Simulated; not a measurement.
# Zn3Mo: candidate structures, part 2 of 4

2 trial structures of Zn3Mo are relaxed, then compared.

DFT PBE, scalar-relativistic, plane waves, PAW. The steps go on from the part before.

### 5 Changed: ecutwfc 300 eV, xc_grid 1


File input.yaml:

```yaml
crystal:
  lattice:
    - [3.8628047034, 0.0, 0.0]
    - [0.0, 3.8628047034, 0.0]
    - [0.0, 0.0, 3.8628047034]
  atoms:
    - { symbol: Zn, position: [0.0, 0.5, 0.5] }
    - { symbol: Zn, position: [0.5, 0.0, 0.5] }
    - { symbol: Zn, position: [0.5, 0.5, 0.0] }
    - { symbol: Mo, position: [0.0, 0.0, 0.0] }
basis:
  ecutwfc: "300 eV"
  xc_grid: 1
kpoints:
  mp_grid: { grid: [12, 12, 12] }
hamiltonian:
  xc: pbe
scf:
  occupations: { method: gaussian, width: 0.1 }
output:
  forces: true
  eigenvalues: true
  stress: true
```

Launch:

```sh
> dft run input.yaml --threads 1 --pin off --max-ram 2560MiB --backend cpu --events-out ev --progress --plain --runs-dir out
```

Log (excerpt; [...] marks lines left out):

```text
Warning: basis.ecutwfc = 300 eV is below the records' recommended 420 eV, and the density's cutoff is lower with it unless basis.ecutrho_ratio is high enough to keep the records' density cutoff: compare with a run at a higher cutoff
Warning: RAYON_NUM_THREADS=1 ignored (pool sized by the plan → 1); use --threads N
[...]
Pseudopotentials: kind: paw
Pseudopotential: Zn, paw, valence charge 12, recommended cutoff 420 eV (normal), Zn.paw
Pseudopotential: Mo, paw, valence charge 14, recommended cutoff 420 eV (normal), Mo.paw
Functional definition: PBE
[...]
E sigma→0 (E₀):  -14912.862468 eV
Entropy (-TS):   -0.003802 eV (-0.951 meV/atom)
Fermi energy:    14.404247 eV
[...]
--- Forces (eV/Å), atoms counted from 1 ---
  atom   1  Zn     0.00000000     0.00000000     0.00000000
  atom   2  Zn     0.00000000    -0.00000000    -0.00000000
  atom   3  Zn     0.00000000     0.00000000    -0.00000000
  atom   4  Mo    -0.00000000    -0.00000000    -0.00000000
[...]
--- Stress (GPa, compression-positive) ---
        0.803600      -0.000000       0.000000
        0.000000       0.803600      -0.000000
        0.000000       0.000000       0.803600
  P = ⅓ Tr σ = 0.8036 GPa (8.036 kbar)
--- Band table (eV; the first three rows and the last of 84) ---
[...]
```

Run time: 4.2 s. Hardware: 1 thread of Arm Neoverse V2, shared host; peak memory 0.34 GiB.

```tsv
run	ending	energy change	pressure (GPa)	gap (eV)	force (eV/Å)	cycles	time
step 4	converged	0	0.0	0.00	0.00	-	20 s
variant	converged	+98.0 meV/atom	0.8	0.00	0.00	8	4.2 s
```

Changing the cutoff and numerical grids moves the energy by +98.0 meV/atom, and the pressure goes from 0.0 to 0.8 GPa. The log warns that the cutoff is under what these potentials recommend, so the shift holds truncation error. These settings are too coarse to quote as the system's properties.

### 6 Reference for the rattle test (candidate A)

File input.yaml:

```yaml
crystal:
  lattice:
    - [-3.8628047034, 0.0, 0.0]
    - [0.0, 0.0, -3.8628047034]
    - [0.0, -7.7256094068, 0.0]
  atoms:
    - { symbol: Zn, position: [1.0, 0.5, 0.75] }
    - { symbol: Zn, position: [1.0, 0.5, 0.25] }
    - { symbol: Zn, position: [0.5, 0.5, 1.0] }
    - { symbol: Zn, position: [0.5, 0.5, 0.5] }
    - { symbol: Zn, position: [0.5, 0.0, 0.75] }
    - { symbol: Zn, position: [0.5, 0.0, 0.25] }
    - { symbol: Mo, position: [1.0, 1.0, 0.5] }
    - { symbol: Mo, position: [1.0, 1.0, 0.0] }
basis:
  ecutwfc: 420
kpoints:
  mp_grid: { grid: [6, 6, 4] }
hamiltonian:
  xc: pbe
scf:
  occupations: { method: gaussian, width: 0.1 }
output:
  forces: true
  stress: true
  eigenvalues: true
```

Launch:

```sh
> dft run input.yaml --threads 1 --pin off --max-ram 2560MiB --backend cpu --events-out ev --progress --plain --runs-dir out
```

Log (excerpt; [...] marks lines left out):

```text
Warning: RAYON_NUM_THREADS=1 ignored (pool sized by the plan → 1); use --threads N
[...]
[... 4 set-up lines as earlier in the session ...]
[...]
Crystal: 8 atoms, lattice volume = 115.276 Å³
[...]
  atom   5  Zn     0.00000000     0.00000000     0.00000000
  atom   6  Zn     0.00000000     0.00000000     0.00000000
  atom   7  Mo    -0.00000000    -0.00000000     0.00000000
  atom   8  Mo    -0.00000000    -0.00000000     0.00000000
[...]
--- Stress (GPa, compression-positive) ---
       -0.024176       0.000000       0.000000
        0.000000       0.054345       0.000000
        0.000000       0.000000      -0.024176
  P = ⅓ Tr σ = 0.0020 GPa (0.020 kbar)
--- Band table (eV; the first three rows and the last of 30) ---
[...]
```

Wall time 13 s (1 thread of Arm Neoverse V2, shared host); peak memory 0.46 GiB.

The cell is 2 times the relaxed one, so that distortions of longer period can show.

### 7 Rattled and relaxed without symmetry (candidate A)

Atoms are moved at random (σ = 0.05 Å a coordinate) and the cell is strained at random by about 1.5 %.

File input.yaml:

```yaml
crystal:
  lattice:
    - [-3.810511239, -0.0350183751, -0.0095827618]
    - [-0.0095827618, 0.0024163582, -3.7938706175]
    - [-0.0700367503, -7.6224266446, 0.0048327164]
  atoms:
    - { symbol: Zn, position: [1.0068932242, 0.4994085856, 0.7519200553] }
    - { symbol: Zn, position: [0.9884132937, 0.5048343611, 0.2464311856] }
    - { symbol: Zn, position: [0.4967345383, 0.5105436754, 1.0091675513] }
    - { symbol: Zn, position: [0.5015746899, 0.4842994855, 0.5044071427] }
    - { symbol: Zn, position: [0.4914708468, -0.0051174444, 0.755904325] }
    - { symbol: Zn, position: [0.5140196734, 0.0119630137, 0.2416928989] }
    - { symbol: Mo, position: [1.0051461915, 0.9904162505, 0.4959416015] }
    - { symbol: Mo, position: [0.9957475423, 1.0036520727, -0.0054647602] }
basis:
  ecutwfc: 420
kpoints:
  mp_grid: { grid: [6, 6, 4] }
hamiltonian:
  xc: pbe
scf:
  occupations: { method: gaussian, width: 0.1 }
output:
  forces: true
  stress: true
  eigenvalues: true
relax:
  adjacent_minimum: "off"
  f_tol: 0.015
  max_steps: 120
  cell: { stress_tol: 0.15 }
```

Launch:

```sh
> dft run input.yaml --threads 1 --pin off --max-ram 2560MiB --backend cpu --events-out ev --progress --plain --runs-dir out
```

Log:

```text
Warning: RAYON_NUM_THREADS=1 ignored (pool sized by the plan → 1); use --threads N
[... 9 set-up lines as earlier in the session ...]
Crystal: 8 atoms, lattice volume = 110.184 Å³
Basis set: ecut = 420 eV, 2135 PW (Γ), exchange–correlation on 54×54×108 points (8 copies of the dense FFT grid, shifted against one another)
Bands: 60, of which v1, the nominal top of the filled ones, is band 50 counted from 1 (49 counted from 0)
Symmetry: 1 space group operations
Space group: P1 (ITA 1), of the structure as read, at distance tolerance 4.8e-5 Å
k-points: 76 of 144 (time reversal used)
[... 8 set-up lines as earlier in the session ...]
SCF iter   1: F=—  HF=-29826.294098 eV  |F-HF|=—  |Δ(HF+E_count)|=         —  Δρ=7.75e-3  dr2=1.75e-1  ethr=1.77e-3  ⟨swp⟩=7.4  Hψ=17924  notcnv=0  defer=5
preconditioner: auto → Kerker (q_TF=auto, 2.685 Å⁻¹)  [metal: Δε(μ)=0.026 eV  Ē_g=9.256 eV  σ=0.100 eV  W_gap=0.14  n_scr=38 (ndim 8)  ℏωp=32.4 eV  f_vac=0.000  D(μ)=2.08/eV (n_scr^D=10)]
SCF iter   2: F=—  HF=-29826.274418 eV  |F-HF|=—  |Δ(HF+E_count)|=   1.97e-2  Δρ=4.39e-3  dr2=5.82e-2  ethr=1.75e-4  ⟨swp⟩=1.1  Hψ=5250  notcnv=0  defer=6
SCF iter   3: F=—  HF=-29826.265146 eV  |F-HF|=—  |Δ(HF+E_count)|=   9.27e-3  Δρ=2.13e-3  dr2=4.61e-3  ethr=5.82e-5  ⟨swp⟩=2.0  Hψ=7441  notcnv=0  defer=6
SCF iter   4: F=—  HF=-29826.263267 eV  |F-HF|=—  |Δ(HF+E_count)|=   1.88e-3  Δρ=7.42e-4  dr2=1.05e-3  ethr=4.61e-6  ⟨swp⟩=2.1  Hψ=7380  notcnv=0  defer=6
SCF iter   5: F=—  HF=-29826.263002 eV  |F-HF|=—  |Δ(HF+E_count)|=   2.65e-4  Δρ=2.02e-4  dr2=1.41e-4  ethr=1.05e-6  ⟨swp⟩=2.3  Hψ=7382  notcnv=0  defer=6
SCF iter   6: F=—  HF=-29826.262973 eV  |F-HF|=—  |Δ(HF+E_count)|=   2.94e-5  Δρ=6.59e-5  dr2=1.41e-5  ethr=1.41e-7  ⟨swp⟩=2.1  Hψ=7360  notcnv=0  defer=6
SCF iter   7: F=—  HF=-29826.262976 eV  |F-HF|=—  |Δ(HF+E_count)|=   3.22e-6  Δρ=4.72e-5  dr2=3.07e-6  ethr=1.41e-8  ⟨swp⟩=2.0  Hψ=7257  notcnv=0  defer=6
SCF iter   8: F=—  HF=-29826.262975 eV  |F-HF|=—  |Δ(HF+E_count)|=   9.06e-7  Δρ=2.03e-5  dr2=8.04e-7  ethr=3.07e-9  ⟨swp⟩=2.0  Hψ=7386  notcnv=0  defer=6
SCF iter   9: F=—  HF=-29826.262975 eV  |F-HF|=—  |Δ(HF+E_count)|=   1.91e-7  Δρ=5.98e-6  dr2=1.66e-7  ethr=8.04e-10  ⟨swp⟩=2.2  Hψ=6738  notcnv=0  defer=6
SCF iter  10: F=-29826.262975 eV  HF=-29826.262975 eV  |F-HF|=9.11e-9  |Δ(HF+E_count)|=   2.83e-8  Δρ=1.71e-6  dr2=1.04e-8  ethr=1.00e-10  ⟨swp⟩=9.2  Hψ=20562  notcnv=0
SCF 1 converged in 10 iterations: F = -29826.262975 eV  dr2 = 1.04e-8
relax step   1: F+E_penalty+E_count = -29826.26297515 eV  Δ(F+E_penalty+E_count) = +0.000e0 eV  max|allowed force component| = 6.036e-1 eV/Å  Δτ_max = 0.0000 Å  P = +7.454 GPa  Ω = 110.184 Å³  (10 SCF iters, dr2 threshold 1.00e-7 eV, accepted)
Crystal: 8 atoms, lattice volume = 115.243 Å³
Basis set: ecut = 420 eV, 2281 PW (Γ), exchange–correlation on 54×54×108 points (8 copies of the dense FFT grid, shifted against one another)
[... 2 set-up lines as earlier in the session ...]
iter 1 solved again at ethr=8.86e-5 eV; its pass at ethr=3.10e-3 eV (dr2=8.86e-2 eV) is discarded
SCF iter   1: F=—  HF=-29826.498906 eV  |F-HF|=—  |Δ(HF+E_count)|=         —  Δρ=8.15e-3  dr2=8.88e-2  ethr=8.86e-5  ⟨swp⟩=1.2  Hψ=24028  notcnv=0
preconditioner: auto → Kerker (q_TF=auto, 2.665 Å⁻¹)  [metal: Δε(μ)=0.007 eV  Ē_g=8.960 eV  σ=0.100 eV  W_gap=0.04  n_scr=38 (ndim 8)  ℏωp=31.7 eV  f_vac=0.000  D(μ)=2.79/eV (n_scr^D=16)]
SCF iter   2: F=—  HF=-29826.489517 eV  |F-HF|=—  |Δ(HF+E_count)|=   9.39e-3  Δρ=3.97e-3  dr2=2.64e-2  ethr=8.86e-5  ⟨swp⟩=1.1  Hψ=4963  notcnv=0
SCF iter   3: F=—  HF=-29826.487137 eV  |F-HF|=—  |Δ(HF+E_count)|=   2.38e-3  Δρ=1.89e-3  dr2=3.73e-3  ethr=2.64e-5  ⟨swp⟩=2.7  Hψ=8119  notcnv=0
SCF iter   4: F=—  HF=-29826.485890 eV  |F-HF|=—  |Δ(HF+E_count)|=   1.25e-3  Δρ=5.69e-4  dr2=3.71e-4  ethr=3.73e-6  ⟨swp⟩=2.0  Hψ=7155  notcnv=0
SCF iter   5: F=—  HF=-29826.485965 eV  |F-HF|=—  |Δ(HF+E_count)|=   7.51e-5  Δρ=1.07e-4  dr2=7.18e-5  ethr=3.71e-7  ⟨swp⟩=3.0  Hψ=8457  notcnv=0
SCF iter   6: F=—  HF=-29826.485964 eV  |F-HF|=—  |Δ(HF+E_count)|=   8.56e-7  Δρ=4.36e-5  dr2=1.60e-5  ethr=7.18e-8  ⟨swp⟩=1.0  Hψ=4560  notcnv=0
SCF iter   7: F=—  HF=-29826.485962 eV  |F-HF|=—  |Δ(HF+E_count)|=   2.16e-6  Δρ=2.13e-5  dr2=1.37e-6  ethr=1.60e-8  ⟨swp⟩=2.9  Hψ=8020  notcnv=0
SCF iter   8: F=-29826.485962 eV  HF=-29826.485962 eV  |F-HF|=5.62e-7  |Δ(HF+E_count)|=   5.31e-8  Δρ=1.99e-5  dr2=2.86e-7  ethr=8.00e-10  ⟨swp⟩=7.2  Hψ=20890  notcnv=0
SCF 2 converged in 8 iterations: F = -29826.485962 eV  dr2 = 2.86e-7
relax step   2: F+E_penalty+E_count = -29826.48596158 eV  Δ(F+E_penalty+E_count) = -2.230e-1 eV  max|allowed force component| = 2.943e-1 eV/Å  Δτ_max = 0.0574 Å  P = +0.120 GPa  Ω = 115.243 Å³  energy of the carried Pulay correction = -3.439e-3 eV  (8 SCF iters, dr2 threshold 8.00e-7 eV, accepted)
Crystal: 8 atoms, lattice volume = 115.244 Å³
iter 1 solved again at ethr=4.90e-6 eV; its pass at ethr=3.10e-3 eV (dr2=4.90e-3 eV) is discarded
SCF iter   1: F=—  HF=-29826.509559 eV  |F-HF|=—  |Δ(HF+E_count)|=         —  Δρ=1.94e-3  dr2=3.97e-3  ethr=4.90e-6  ⟨swp⟩=2.0  Hψ=20746  notcnv=0
preconditioner: auto → Kerker (q_TF=auto, 2.665 Å⁻¹)  [metal: Δε(μ)=0.015 eV  Ē_g=8.913 eV  σ=0.100 eV  W_gap=0.09  n_scr=38 (ndim 8)  ℏωp=31.7 eV  f_vac=0.000  D(μ)=2.80/eV (n_scr^D=16)]
SCF iter   2: F=—  HF=-29826.509077 eV  |F-HF|=—  |Δ(HF+E_count)|=   4.82e-4  Δρ=1.16e-3  dr2=1.64e-3  ethr=3.97e-6  ⟨swp⟩=1.0  Hψ=4561  notcnv=0
SCF iter   3: F=—  HF=-29826.508814 eV  |F-HF|=—  |Δ(HF+E_count)|=   2.62e-4  Δρ=2.69e-4  dr2=5.49e-5  ethr=1.64e-6  ⟨swp⟩=2.7  Hψ=8178  notcnv=0
SCF iter   4: F=—  HF=-29826.508845 eV  |F-HF|=—  |Δ(HF+E_count)|=   3.10e-5  Δρ=1.33e-4  dr2=2.30e-5  ethr=5.49e-8  ⟨swp⟩=2.0  Hψ=7650  notcnv=0
SCF iter   5: F=—  HF=-29826.508842 eV  |F-HF|=—  |Δ(HF+E_count)|=   3.69e-6  Δρ=4.17e-5  dr2=4.67e-6  ethr=2.30e-8  ⟨swp⟩=1.9  Hψ=7083  notcnv=0
SCF iter   6: F=-29826.508841 eV  HF=-29826.508841 eV  |F-HF|=3.41e-7  |Δ(HF+E_count)|=   8.57e-7  Δρ=8.15e-6  dr2=3.70e-7  ethr=8.00e-10  ⟨swp⟩=4.2  Hψ=20878  notcnv=0
SCF 3 converged in 6 iterations: F = -29826.508841 eV  dr2 = 3.70e-7
relax step   3: F+E_penalty+E_count = -29826.50884050 eV  Δ(F+E_penalty+E_count) = -2.288e-2 eV  max|allowed force component| = 7.757e-3 eV/Å  Δτ_max = 0.0486 Å  P = +0.037 GPa  Ω = 115.244 Å³  energy of the carried Pulay correction = -3.439e-3 eV  (6 SCF iters, dr2 threshold 8.00e-7 eV, accepted)
[... 1 set-up line as earlier in the session ...]
iter 1 solved again at ethr=9.49e-8 eV; its pass at ethr=3.10e-3 eV (dr2=9.49e-5 eV) is discarded
SCF iter   1: F=—  HF=-29826.510872 eV  |F-HF|=—  |Δ(HF+E_count)|=         —  Δρ=6.81e-4  dr2=1.34e-5  ethr=9.49e-8  ⟨swp⟩=3.0  Hψ=29102  notcnv=0
preconditioner: auto → Kerker (q_TF=auto, 2.665 Å⁻¹)  [metal: Δε(μ)=0.016 eV  Ē_g=8.912 eV  σ=0.100 eV  W_gap=0.09  n_scr=38 (ndim 8)  ℏωp=31.7 eV  f_vac=0.000  D(μ)=2.81/eV (n_scr^D=16)]
Step cancelled. What follows is not a result of the run: it is the report of the last solve that finished, which converged after 6 SCF iterations.
Free energy (F): -29826.508841 eV
Harris-Foulkes:  -29826.508841 eV  (|F-HF|=3.41e-7)
Internal energy: -29826.494814 eV  (E = F + TS)
E sigma→0 (E₀):  -29826.501827 eV
Entropy (-TS):   -0.014026 eV (-1.753 meV/atom)
Fermi energy:    14.376517 eV
--- Per-component energies (eV) ---
  E_band       = 261.116844
  E_kinetic    = 1671.681058
  E_local      = -10434.455214  (includes V_loc(G=0)·N_el)
  E_nonlocal   = 3943.580016
  E_hartree    = 4241.247041
  E_xc         = -1197.016783
  E_vxc        = -778.730927  (∫ρ·V_xc dr)
  E_paw        = -17343.255610  (= ΣΔE_a)
  E_vpaw       = -2623.445198  (= ΣTr[D̂ρ^β])
  E_aug_tail   = -0.001301  (compensation charges beyond the density's cutoff)
  E_ewald      = -10708.274021
  E_smearing   = -0.014026  (= −TS)
  E_closure    = 0.000000  (closes the sum)
  Σ components = -29826.508841   (vs F -29826.508841, Δ=0.00e0)
--- Forces (eV/Å), atoms counted from 1 ---
  atom   1  Zn     0.00125279    -0.00041510     0.00007636
  atom   2  Zn    -0.00351999    -0.00185447    -0.00041928
  atom   3  Zn     0.00235479     0.00776974    -0.00138143
  atom   4  Zn    -0.00255870    -0.00121224     0.00004646
  atom   5  Zn     0.00072089    -0.00106046     0.00079843
  atom   6  Zn     0.00118448    -0.00343166     0.00090989
  atom   7  Mo     0.00132443     0.00204651    -0.00113624
  atom   8  Mo    -0.00077637    -0.00173803     0.00112182
  max |Σ_I F_I| component: 1.04e-4 eV/Å
--- Stress (GPa, compression-positive) ---
       -0.078312       0.009957       0.004463
        0.009957      -0.048355       0.001319
        0.004463       0.001319      -0.083247
  P = ⅓ Tr σ = -0.0700 GPa (-0.700 kbar)
--- Band table (eV; the first three rows and the last of 76) ---
  k-point 0: bands = ["-46.4928", "-46.4915", "-20.6236", "-20.5890", "-20.5833", "-20.5833", "-20.5821", "-20.5820", "4.4225", "6.2252", "6.2902", "6.4183", "6.4233", "6.4398", "6.4412", "6.4413", "6.6447", "6.6655", "6.7966", "6.9336", "6.9424", "6.9425", "7.0320", "7.0791", "7.0792", "7.2159", "7.2161", "7.2203", "7.3845", "7.3845", "7.4494", "7.5139", "7.5172", "7.5773", "7.7511", "7.7732", "7.7806", "7.8253", "7.8261", "7.8292", "7.8292", "12.3613", "12.3676", "12.4938", "12.5328", "12.5331", "14.3544", "14.3618", "14.3626", "14.7174", "14.7482", "14.7483", "14.7537", "14.8531", "17.6666", "18.5564", "18.5571", "19.7088", "19.8219", "19.8928"]
  k-point 1: bands = ["-46.4926", "-46.4917", "-20.6185", "-20.5941", "-20.5832", "-20.5831", "-20.5823", "-20.5822", "4.5957", "5.8103", "6.3310", "6.4567", "6.4631", "6.4801", "6.4801", "6.4810", "6.5909", "6.6039", "6.6662", "6.7717", "6.7717", "6.8287", "7.0704", "7.1994", "7.2302", "7.2303", "7.2321", "7.2322", "7.3833", "7.4114", "7.4114", "7.4908", "7.4943", "7.5159", "7.6003", "7.7551", "7.7617", "7.7617", "7.8253", "7.8261", "8.9574", "11.8057", "12.3827", "12.4714", "12.6832", "12.6835", "13.7393", "13.7398", "14.2712", "14.6880", "14.7227", "14.7483", "15.4945", "15.4949", "17.6926", "17.6932", "17.9596", "19.8171", "19.8580", "20.0622"]
  k-point 2: bands = ["-46.4921", "-46.4921", "-20.6064", "-20.6063", "-20.5828", "-20.5827", "-20.5827", "-20.5826", "5.0934", "5.0962", "6.4405", "6.4420", "6.5254", "6.5264", "6.5528", "6.5532", "6.5933", "6.5934", "6.5946", "6.5946", "6.6353", "6.6362", "7.1423", "7.1427", "7.2602", "7.2603", "7.2606", "7.2607", "7.4237", "7.4243", "7.5170", "7.5177", "7.5863", "7.5863", "7.5868", "7.5869", "7.6831", "7.6832", "7.8253", "7.8260", "10.4536", "10.4537", "12.4233", "12.4237", "13.1077", "13.1079", "13.1080", "13.1083", "14.3903", "14.3929", "14.7354", "14.7356", "16.5318", "16.5324", "16.5326", "16.5331", "18.7563", "18.7587", "20.0439", "20.0464"]
  k-point 75: bands = ["-46.4897", "-46.4897", "-20.6111", "-20.6111", "-20.6110", "-20.6109", "-20.6003", "-20.6002", "6.4711", "6.4713", "6.4723", "6.4728", "6.4729", "6.4735", "6.6268", "6.6278", "7.0054", "7.0055", "7.0057", "7.0058", "7.1246", "7.1260", "7.1370", "7.1373", "7.2189", "7.2190", "7.2197", "7.2198", "7.2715", "7.2721", "7.3947", "7.3952", "7.5711", "7.5712", "7.5712", "7.5713", "7.6598", "7.6603", "9.0323", "9.0350", "10.7524", "10.7528", "10.7539", "10.7543", "11.2486", "11.2489", "13.0105", "13.0108", "13.0135", "13.0137", "14.1366", "14.1405", "15.0251", "15.0255", "15.7514", "15.7518", "18.6987", "18.7008", "19.4222", "19.4226"]
End of that report.
Error: SIGTERM received: cancelled by the caller after 1 completed SCF iterations
```

It took 3.1 min on 1 thread of Arm Neoverse V2, shared host.

The run hit its time limit, so its numbers aren't used.

### 8 Candidate B: Na3As type (P6_3/mmc, No. 194)

Symmetry: P6_3/mmc, No. 194, hexagonal system. The conventional cell has a = 4.433 Å, b = 4.433 Å, c = 7.744 Å, α = 90.00°, β = 90.00°, γ = 120.00°. Around Zn (site symmetry -6m2) lie 3 Mo at 2.56 Å and 6 Zn at 2.87 Å. Around Zn (site symmetry 3m) lie 4 Mo at 2.58 to 2.87 Å and 7 Zn at 2.58 to 2.87 Å. Around Mo (site symmetry -6m2) lie 11 Zn at 2.56 to 2.87 Å.

```xyz
8
Lattice="4.4329 0.0000 0.0000 -2.2165 3.8390 0.0000 0.0000 0.0000 7.7444" Properties=species:S:1:pos:R:3 pbc="T T T"
Zn    0.0000    0.0000    1.9361
Zn    0.0000    0.0000    5.8083
Zn    0.0000    2.5593    4.5173
Zn    2.2165    1.2797    0.6451
Zn    0.0000    2.5593    7.0993
Zn    2.2165    1.2797    3.2271
Mo    0.0000    2.5593    1.9361
Mo    2.2165    1.2797    5.8083
```

### 9 Probe: one point at the start (candidate B)

File input.yaml:

```yaml
crystal:
  lattice:
    - [4.4329110368, 0.0, 0.0]
    - [-2.2164555184, 3.8390135706, 0.0]
    - [0.0, 0.0, 7.7444050393]
  atoms:
    - { symbol: Zn, position: [0.0, 0.0, 0.25] }
    - { symbol: Zn, position: [0.0, 0.0, 0.75] }
    - { symbol: Zn, position: [0.3333333333, 0.6666666667, 0.5833] }
    - { symbol: Zn, position: [0.6666666667, 0.3333333333, 0.0833] }
    - { symbol: Zn, position: [0.3333333333, 0.6666666667, 0.9167] }
    - { symbol: Zn, position: [0.6666666667, 0.3333333333, 0.4167] }
    - { symbol: Mo, position: [0.3333333333, 0.6666666667, 0.25] }
    - { symbol: Mo, position: [0.6666666667, 0.3333333333, 0.75] }
basis:
  ecutwfc: 420
kpoints:
  mp_grid: { grid: [6, 6, 4] }
hamiltonian:
  xc: pbe
scf:
  occupations: { method: gaussian, width: 0.1 }
  lower_state_search: "off"
output:
  forces: true
  stress: true
  eigenvalues: true
```

Launch:

```sh
> dft run input.yaml --threads 1 --pin off --max-ram 2560MiB --backend cpu --events-out ev --progress --plain --runs-dir out
```

Log (excerpt; [...] marks lines left out):

```text
[...]
SCF converged after 8 iterations
Free energy (F): -29822.618789 eV
[...]
E sigma→0 (E₀):  -29822.583541 eV
Entropy (-TS):   -0.070496 eV (-8.812 meV/atom)
Fermi energy:    11.898725 eV
[...]
--- Forces (eV/Å), atoms counted from 1 ---
  atom   1  Zn    -0.00000000     0.00000000    -0.00000000
  atom   2  Zn     0.00000000    -0.00000000     0.00000000
  atom   3  Zn     0.00000000     0.00000000     0.09287952
[...]
  atom   5  Zn    -0.00000000     0.00000000    -0.09287952
  atom   6  Zn    -0.00000000    -0.00000000    -0.09287952
  atom   7  Mo     0.00000000     0.00000000    -0.00000000
  atom   8  Mo     0.00000000    -0.00000000     0.00000000
[...]
--- Stress (GPa, compression-positive) ---
       -1.849283       0.000000      -0.000000
        0.000000      -1.849283      -0.000000
       -0.000000      -0.000000       3.219039
  P = ⅓ Tr σ = -0.1598 GPa (-1.598 kbar)
--- Band table (eV; the first three rows and the last of 21) ---
[...]
```

Wall time 9.8 s (1 thread of Arm Neoverse V2, shared host); peak memory 0.44 GiB.

The probe gives pressure -0.2 GPa, largest force 0.09 eV/Å, gap on this mesh none (metal). By this gap the next run takes a mesh of 12×12×6.

[end of part 2 of 4]
